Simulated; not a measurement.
# SrPb (111): surface energy and levels

Computed with an electronic-structure code (DFT PBE, scalar-relativistic, plane waves, PAW, unless a step's input says otherwise).

### 1 The system as given

It takes space group Cmcm (No. 63, orthorhombic). The conventional cell has a = 4.785 Å, b = 12.644 Å, c = 4.715 Å, α = 90.00°, β = 90.00°, γ = 90.00°. Around Sr (site symmetry m2m) lie 7 Pb at 3.51 to 3.68 Å. Pb (site symmetry m2m) has 2 Pb at 2.86 Å as nearest neighbours.

Structure file:

```cif
data_structure
_symmetry_space_group_name_H-M 'P 1'
_symmetry_Int_Tables_number 1
_cell_length_a 6.7596
_cell_length_b 6.7596
_cell_length_c 4.7148
_cell_angle_alpha 90.000
_cell_angle_beta 90.000
_cell_angle_gamma 138.544
_cell_volume 142.62
loop_
_atom_site_label
_atom_site_type_symbol
_atom_site_fract_x
_atom_site_fract_y
_atom_site_fract_z
_atom_site_occupancy
Sr1 Sr 0.85475 0.14525 0.25000 1
Sr2 Sr 0.14525 0.85475 0.75000 1
Pb1 Pb 0.56400 0.43600 0.25000 1
Pb2 Pb 0.43600 0.56400 0.75000 1
```

(A quick probe on a coarse mesh, which set the mesh and smearing, is not shown.)

### 3 Rough relaxation on the coarse mesh

File input.yaml:

```yaml
crystal:
  lattice:
    - [2.3924303548, -6.3220827654, 0.0]
    - [2.3924303548, 6.3220827654, 0.0]
    - [0.0, 0.0, 4.7148117112]
  atoms:
    - { symbol: Sr, position: [0.85475, 0.14525, 0.25] }
    - { symbol: Sr, position: [0.14525, 0.85475, 0.75] }
    - { symbol: Pb, position: [0.564, 0.436, 0.25] }
    - { symbol: Pb, position: [0.436, 0.564, 0.75] }
basis:
  ecutwfc: 420
kpoints:
  mp_grid: { grid: [4, 4, 4] }
hamiltonian:
  xc: pbe
scf:
  occupations: { method: gaussian, width: 0.1 }
output:
  forces: true
  stress: true
  eigenvalues: true
relax:
  adjacent_minimum: "off"
  f_tol: 0.05
  max_steps: 80
  cell: { stress_tol: 0.5 }
```

The run is started by

```console
> dft run input.yaml --threads 4 --pin off --max-ram 7168MiB --backend cpu --events-out ev --progress --plain --runs-dir out
```

What time and memory should one allow on 4 threads of Intel Xeon Platinum 8259CL at 2.50GHz (Skylake/Cascade Lake), shared host?

About 8.6 s, with a peak of 0.64 GiB.
